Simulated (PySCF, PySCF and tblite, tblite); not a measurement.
# C₇H₁₂S: conformers and averaged spectra, part 2 of 4

PySCF and tblite. Atoms count from 0. The steps go on from the part before.

### Step 6. Shieldings, conformer 2: B3LYP/6-31G*

Job settings and geometry (Å):

```
{"job": {"xc": "B3LYP", "basis": "6-31G*", "kind": "nmr", "pop": false}, "charge": 0, "multiplicity": 1}
C      2.898618    -0.365521     0.236795
C      2.002418     0.332776    -0.434181
C      0.543741     0.012259    -0.602704
C     -0.291385     1.110804     0.075000
C     -1.785985     0.954783    -0.197901
C     -2.328073    -0.354874     0.348887
S     -1.554482    -1.775582    -0.483703
C      0.165467    -1.360197    -0.063707
H      3.922669    -0.039469     0.305784
H      2.665579    -1.287844     0.740075
H      2.299810     1.255673    -0.917710
H      0.318249     0.028633    -1.677284
H      0.038903     2.086238    -0.288642
H     -0.109703     1.078525     1.152936
H     -2.327367     1.783067     0.267193
H     -1.967446     0.993977    -1.274519
H     -3.397673    -0.449047     0.167780
H     -2.134884    -0.448457     1.419167
H      0.262202    -1.403602     1.022278
H      0.774196    -2.141464    -0.516547
```

Output:

```text
coarse grid: 16672 points
cycle   1  E = -672.1484525581  dE =  8.864e-01  |g| = 4.593e-01  |ddm| = 4.092e+00
cycle   2  E = -672.1430217829  dE =  5.431e-03  |g| = 4.968e-01  |ddm| = 1.122e+00
cycle   3  E = -672.2097152559  dE = -6.669e-02  |g| = 6.509e-02  |ddm| = 6.072e-01
cycle   4  E = -672.2107100835  dE = -9.948e-04  |g| = 2.448e-02  |ddm| = 1.254e-01
cycle   5  E = -672.2108626750  dE = -1.526e-04  |g| = 6.990e-03  |ddm| = 3.205e-02
cycle   6  E = -672.2108736339  dE = -1.096e-05  |g| = 2.698e-03  |ddm| = 8.493e-03
cycle   7  E = -672.2108755024  dE = -1.868e-06  |g| = 4.833e-04  |ddm| = 2.825e-03
final grid: 154672 points
cycle   8  E = -672.1325062943  dE = -4.068e-05  |g| = 7.435e-03  |ddm| = 3.243e-02
cycle   9  E = -672.1324959476  dE =  1.035e-05  |g| = 9.772e-03  |ddm| = 1.856e-02
cycle  10  E = -672.1325211381  dE = -2.519e-05  |g| = 1.259e-03  |ddm| = 1.151e-02
cycle  11  E = -672.1325215477  dE = -4.096e-07  |g| = 3.399e-04  |ddm| = 1.725e-03
cycle  12  E = -672.1325215751  dE = -2.740e-08  |g| = 1.068e-04  |ddm| = 3.907e-04
cycle  13  E = -672.1325215779  dE = -2.832e-09  |g| = 2.930e-05  |ddm| = 1.368e-04
cycle  14  E = -672.1325215781  dE = -2.237e-10  |g| = 3.939e-06  |ddm| = 3.422e-05
converged SCF energy = -672.1325215781

GIAO shielding tensors (ppm)
atom      isotropic    diamagn.    paramagn.     s11        s22        s33       span
  0 C       87.826     257.028    -169.202     -7.103     92.985    177.595    184.697
  1 C       55.894     251.063    -195.169    -48.903     62.105    154.479    203.382
  2 C      148.523     242.902     -94.379    130.147    149.140    166.282     36.135
  3 C      155.719     245.418     -89.699    147.054    156.384    163.719     16.666
  4 C      160.811     242.950     -82.139    150.434    164.561    167.438     17.004
  5 C      157.513     247.184     -89.671    151.594    156.600    164.347     12.753
  6 S      528.121    1055.477    -527.356    420.628    500.589    663.145    242.517
  7 C      155.583     250.307     -94.724    150.761    153.338    162.649     11.887
  8 H       27.630      28.519      -0.889     25.551     26.352     30.988      5.437
  9 H       27.648      33.749      -6.101     24.682     25.552     32.709      8.027
 10 H       26.370      29.585      -3.215     24.332     25.060     29.718      5.386
 11 H       29.912      30.855      -0.942     26.411     29.549     33.776      7.365
 12 H       30.508      31.277      -0.768     25.698     30.016     35.811     10.112
 13 H       31.336      32.541      -1.205     28.319     30.432     35.256      6.937
 14 H       30.434      29.338       1.096     25.530     28.852     36.921     11.391
 15 H       30.556      29.993       0.562     27.448     28.738     35.481      8.033
 16 H       30.087      29.070       1.017     24.961     28.105     37.194     12.232
 17 H       29.902      30.661      -0.760     25.329     28.763     35.613     10.283
 18 H       29.793      33.306      -3.513     24.712     29.924     34.744     10.032
 19 H       29.808      31.500      -1.693     24.134     29.297     35.992     11.858
```

Wall time 19 s (1 thread of Arm Neoverse V2, shared host); peak memory 0.71 GiB.

Key values: HOMO -5.81 eV, LUMO 0.66 eV; dipole 1.83 D.

### Step 7. Shieldings, conformer 3: B3LYP/6-31G*

Job settings and geometry (Å):

```
{"job": {"xc": "B3LYP", "basis": "6-31G*", "kind": "nmr", "pop": false}, "charge": 0, "multiplicity": 1}
C      2.658964    -0.770909    -0.568503
C      2.091810     0.114507     0.228920
C      0.632019     0.220173     0.571499
C     -0.216635    -0.933570     0.035642
C     -1.668377    -0.838754     0.502586
C     -2.351894     0.412855    -0.021221
S     -1.564967     1.911505     0.645206
C      0.114203     1.559809     0.045110
H      3.719586    -0.754683    -0.754672
H      2.108435    -1.551443    -1.064121
H      2.703415     0.876936     0.696333
H      0.545689     0.238788     1.665966
H      0.207810    -1.878185     0.380950
H     -0.190506    -0.925887    -1.056962
H     -2.220165    -1.714321     0.150178
H     -1.704207    -0.834912     1.594444
H     -3.393128     0.459462     0.294035
H     -2.303631     0.465904    -1.110410
H      0.095418     1.567301    -1.046352
H      0.731012     2.386102     0.396663
```

Output:

```text
coarse grid: 16672 points
cycle   1  E = -672.1477862086  dE =  8.858e-01  |g| = 4.613e-01  |ddm| = 4.091e+00
cycle   2  E = -672.1414788138  dE =  6.307e-03  |g| = 5.016e-01  |ddm| = 1.130e+00
cycle   3  E = -672.2095115562  dE = -6.803e-02  |g| = 6.287e-02  |ddm| = 6.132e-01
cycle   4  E = -672.2104550282  dE = -9.435e-04  |g| = 2.313e-02  |ddm| = 1.213e-01
cycle   5  E = -672.2105920958  dE = -1.371e-04  |g| = 6.541e-03  |ddm| = 3.107e-02
cycle   6  E = -672.2106025349  dE = -1.044e-05  |g| = 1.584e-03  |ddm| = 7.697e-03
cycle   7  E = -672.2106031332  dE = -5.983e-07  |g| = 5.191e-04  |ddm| = 2.027e-03
final grid: 154672 points
cycle   8  E = -672.1328142977  dE = -4.701e-05  |g| = 7.828e-03  |ddm| = 3.306e-02
cycle   9  E = -672.1328043526  dE =  9.945e-06  |g| = 9.991e-03  |ddm| = 1.903e-02
cycle  10  E = -672.1328306882  dE = -2.634e-05  |g| = 1.366e-03  |ddm| = 1.178e-02
cycle  11  E = -672.1328311671  dE = -4.789e-07  |g| = 3.692e-04  |ddm| = 1.858e-03
cycle  12  E = -672.1328311997  dE = -3.264e-08  |g| = 1.061e-04  |ddm| = 4.245e-04
cycle  13  E = -672.1328312025  dE = -2.763e-09  |g| = 3.366e-05  |ddm| = 1.435e-04
cycle  14  E = -672.1328312028  dE = -2.942e-10  |g| = 5.197e-06  |ddm| = 3.911e-05
converged SCF energy = -672.1328312028

GIAO shielding tensors (ppm)
atom      isotropic    diamagn.    paramagn.     s11        s22        s33       span
  0 C       87.047     257.281    -170.234     -7.971     91.392    177.720    185.691
  1 C       57.469     250.572    -193.103    -46.016     63.379    155.044    201.060
  2 C      148.753     242.770     -94.017    130.877    148.943    166.439     35.562
  3 C      161.007     247.046     -86.040    156.342    160.525    166.153      9.811
  4 C      161.370     243.442     -82.072    150.555    165.619    167.938     17.383
  5 C      157.580     247.038     -89.458    151.644    156.870    164.227     12.583
  6 S      514.632    1055.061    -540.430    403.145    496.986    643.763    240.618
  7 C      152.337     248.635     -96.297    142.346    149.342    165.324     22.979
  8 H       27.614      28.347      -0.733     25.609     26.338     30.896      5.287
  9 H       27.641      34.149      -6.508     24.670     25.605     32.648      7.979
 10 H       26.349      29.149      -2.800     24.145     25.076     29.826      5.681
 11 H       29.945      30.918      -0.973     26.537     29.427     33.871      7.334
 12 H       30.397      32.412      -2.016     25.244     30.217     35.730     10.486
 13 H       31.095      34.073      -2.979     27.375     30.683     35.227      7.853
 14 H       30.368      29.781       0.587     25.452     28.858     36.794     11.342
 15 H       30.562      30.264       0.298     27.659     28.564     35.463      7.804
 16 H       30.065      28.987       1.078     24.955     28.092     37.148     12.193
 17 H       29.870      30.601      -0.731     25.287     28.755     35.569     10.282
 18 H       30.104      31.740      -1.636     25.573     30.128     34.610      9.037
 19 H       30.019      30.407      -0.387     24.602     29.222     36.235     11.632
```

Run time: 19 s. Hardware: 1 thread of Arm Neoverse V2, shared host; peak memory 0.75 GiB.

Key values: HOMO -5.81 eV, LUMO 0.45 eV; dipole 1.67 D.

### Step 8. Shieldings, conformer 4: B3LYP/6-31G*

Job settings and geometry (Å):

```
{"job": {"xc": "B3LYP", "basis": "6-31G*", "kind": "nmr", "pop": false}, "charge": 0, "multiplicity": 1}
C      2.682656     0.956959    -0.152346
C      1.508822     0.624248     0.348834
C      0.738212    -0.596869    -0.061224
C     -0.290501    -0.264505    -1.157020
C     -1.385385     0.690989    -0.687335
C     -2.199345     0.101653     0.452283
S     -1.165629    -0.158077     1.926421
C      0.060176    -1.248510     1.141892
H      3.202463     1.847864     0.155908
H      3.176046     0.351493    -0.896115
H      1.035866     1.244259     1.098123
H      1.438788    -1.329245    -0.482319
H     -0.751845    -1.195652    -1.499304
H      0.235927     0.180165    -2.004068
H     -0.940296     1.633757    -0.364998
H     -2.056398     0.904154    -1.524080
H     -2.632393    -0.861181     0.173636
H     -2.995797     0.776245     0.762908
H      0.788087    -1.481718     1.918191
H     -0.454602    -2.165351     0.847578
```

Output:

```text
coarse grid: 16672 points
cycle   1  E = -672.1456691258  dE =  8.856e-01  |g| = 4.615e-01  |ddm| = 4.095e+00
cycle   2  E = -672.1384199555  dE =  7.249e-03  |g| = 5.049e-01  |ddm| = 1.156e+00
cycle   3  E = -672.2073693552  dE = -6.895e-02  |g| = 7.126e-02  |ddm| = 6.444e-01
cycle   4  E = -672.2084092437  dE = -1.040e-03  |g| = 3.361e-02  |ddm| = 1.288e-01
cycle   5  E = -672.2086756561  dE = -2.664e-04  |g| = 1.192e-02  |ddm| = 3.891e-02
cycle   6  E = -672.2087107687  dE = -3.511e-05  |g| = 3.377e-03  |ddm| = 1.397e-02
cycle   7  E = -672.2087137480  dE = -2.979e-06  |g| = 3.923e-04  |ddm| = 3.925e-03
final grid: 154672 points
cycle   8  E = -672.1306705901  dE = -4.025e-05  |g| = 7.016e-03  |ddm| = 3.247e-02
cycle   9  E = -672.1306635706  dE =  7.020e-06  |g| = 8.774e-03  |ddm| = 1.685e-02
cycle  10  E = -672.1306837365  dE = -2.017e-05  |g| = 1.302e-03  |ddm| = 1.031e-02
cycle  11  E = -672.1306841606  dE = -4.240e-07  |g| = 3.670e-04  |ddm| = 1.815e-03
cycle  12  E = -672.1306841938  dE = -3.322e-08  |g| = 9.459e-05  |ddm| = 3.888e-04
cycle  13  E = -672.1306841959  dE = -2.129e-09  |g| = 3.203e-05  |ddm| = 1.287e-04
cycle  14  E = -672.1306841962  dE = -2.710e-10  |g| = 4.385e-06  |ddm| = 4.215e-05
converged SCF energy = -672.1306841962

GIAO shielding tensors (ppm)
atom      isotropic    diamagn.    paramagn.     s11        s22        s33       span
  0 C       84.395     256.965    -172.570    -12.591     99.396    166.379    178.970
  1 C       58.471     252.533    -194.062    -54.460     61.963    167.909    222.369
  2 C      152.385     241.416     -89.031    138.270    150.063    168.824     30.554
  3 C      154.760     244.157     -89.396    142.500    155.750    166.030     23.529
  4 C      167.021     243.783     -76.762    153.300    170.555    177.209     23.909
  5 C      157.368     246.673     -89.306    151.016    156.417    164.671     13.655
  6 S      561.334    1055.223    -493.889    447.639    515.093    721.270    273.631
  7 C      153.991     247.730     -93.739    143.077    157.382    161.515     18.438
  8 H       27.440      29.846      -2.406     24.649     26.227     31.445      6.795
  9 H       27.416      32.229      -4.812     24.129     26.226     31.894      7.765
 10 H       25.057      30.830      -5.773     20.904     23.385     30.883      9.979
 11 H       29.891      31.393      -1.502     26.731     28.136     34.807      8.076
 12 H       30.736      31.583      -0.847     27.594     29.158     35.455      7.861
 13 H       30.668      31.150      -0.482     26.514     29.659     35.831      9.317
 14 H       30.349      30.552      -0.203     27.578     29.149     34.319      6.741
 15 H       30.832      29.667       1.166     25.796     28.988     37.713     11.916
 16 H       29.790      30.095      -0.304     25.064     28.800     35.506     10.443
 17 H       30.045      29.197       0.847     25.064     27.947     37.123     12.058
 18 H       30.069      29.677       0.392     25.203     28.427     36.578     11.375
 19 H       29.504      30.574      -1.070     24.408     28.983     35.122     10.714
```

It took 20 s on 1 thread of Arm Neoverse V2, shared host; peak memory 0.76 GiB.

Key values: HOMO -5.84 eV, LUMO 0.57 eV; dipole 1.79 D.

### Step 9. Shieldings, conformer 5: B3LYP/6-31G*

Job settings and geometry (Å):

```
{"job": {"xc": "B3LYP", "basis": "6-31G*", "kind": "nmr", "pop": false}, "charge": 0, "multiplicity": 1}
C     -2.335779     0.114866     0.967507
C     -1.677871    -0.582690     0.061787
C     -0.633692    -0.080708    -0.896624
C      0.615995    -0.974171    -0.835325
C      1.334825    -0.867255     0.507640
C      1.884263     0.529911     0.738274
S      0.535890     1.740493     0.877888
C     -0.255368     1.385630    -0.722433
H     -3.073709    -0.350251     1.599534
H     -2.168161     1.164282     1.134650
H     -1.884751    -1.640801    -0.052455
H     -1.056541    -0.179635    -1.908448
H      1.303013    -0.686417    -1.636186
H      0.321435    -2.011863    -1.005938
H      0.641038    -1.116350     1.313714
H      2.162130    -1.581644     0.534316
H      2.535528     0.841642    -0.081047
H      2.434329     0.591649     1.676043
H     -1.133289     2.027411    -0.771983
H      0.445567     1.686580    -1.503950
```

Output:

```text
coarse grid: 16672 points
cycle   1  E = -672.1408481470  dE =  8.998e-01  |g| = 4.695e-01  |ddm| = 4.096e+00
cycle   2  E = -672.1289345633  dE =  1.191e-02  |g| = 5.314e-01  |ddm| = 1.199e+00
cycle   3  E = -672.2050534339  dE = -7.612e-02  |g| = 6.105e-02  |ddm| = 6.720e-01
cycle   4  E = -672.2058826026  dE = -8.292e-04  |g| = 2.336e-02  |ddm| = 1.182e-01
cycle   5  E = -672.2060105399  dE = -1.279e-04  |g| = 9.143e-03  |ddm| = 3.485e-02
cycle   6  E = -672.2060309956  dE = -2.046e-05  |g| = 2.853e-03  |ddm| = 1.218e-02
cycle   7  E = -672.2060330823  dE = -2.087e-06  |g| = 4.964e-04  |ddm| = 2.898e-03
final grid: 154672 points
cycle   8  E = -672.1276297116  dE = -3.917e-05  |g| = 7.335e-03  |ddm| = 3.304e-02
cycle   9  E = -672.1276202743  dE =  9.437e-06  |g| = 9.535e-03  |ddm| = 1.805e-02
cycle  10  E = -672.1276441224  dE = -2.385e-05  |g| = 1.179e-03  |ddm| = 1.117e-02
cycle  11  E = -672.1276444671  dE = -3.447e-07  |g| = 3.693e-04  |ddm| = 1.640e-03
cycle  12  E = -672.1276445008  dE = -3.375e-08  |g| = 9.688e-05  |ddm| = 4.158e-04
cycle  13  E = -672.1276445030  dE = -2.193e-09  |g| = 3.364e-05  |ddm| = 1.263e-04
cycle  14  E = -672.1276445033  dE = -2.929e-10  |g| = 4.162e-06  |ddm| = 4.371e-05
converged SCF energy = -672.1276445033

GIAO shielding tensors (ppm)
atom      isotropic    diamagn.    paramagn.     s11        s22        s33       span
  0 C       78.352     256.967    -178.615    -22.530     80.112    177.474    200.004
  1 C       62.402     250.845    -188.443    -38.944     70.591    155.558    194.503
  2 C      155.766     241.174     -85.408    144.105    157.236    165.956     21.851
  3 C      157.752     244.322     -86.570    150.536    156.432    166.287     15.751
  4 C      166.804     244.330     -77.526    155.372    170.818    174.221     18.849
  5 C      157.226     247.259     -90.033    150.235    157.336    164.109     13.874
  6 S      561.927    1056.557    -494.630    444.648    512.036    729.097    284.449
  7 C      157.548     249.245     -91.697    148.163    156.918    167.562     19.399
  8 H       26.964      29.029      -2.065     24.399     26.326     30.167      5.768
  9 H       26.949      33.299      -6.351     22.972     25.466     32.409      9.437
 10 H       26.692      30.118      -3.427     24.459     26.055     29.562      5.103
 11 H       29.905      29.355       0.551     26.525     27.218     35.973      9.448
 12 H       30.806      31.412      -0.606     28.188     28.706     35.523      7.335
 13 H       30.709      30.702       0.006     26.670     28.996     36.460      9.790
 14 H       30.245      30.791      -0.546     27.378     29.621     33.737      6.359
 15 H       30.893      29.826       1.068     25.817     29.096     37.767     11.950
 16 H       29.721      30.564      -0.843     24.784     28.855     35.525     10.740
 17 H       30.081      29.767       0.314     25.076     27.969     37.197     12.121
 18 H       29.624      31.211      -1.586     25.925     27.148     35.800      9.874
 19 H       29.396      31.150      -1.754     24.441     28.661     35.087     10.646
```

Run time: 20 s. Hardware: 1 thread of Arm Neoverse V2, shared host; peak memory 0.76 GiB.

This run: HOMO -5.61 eV, LUMO 0.72 eV; dipole 1.95 D.

[end of part 2 of 4]
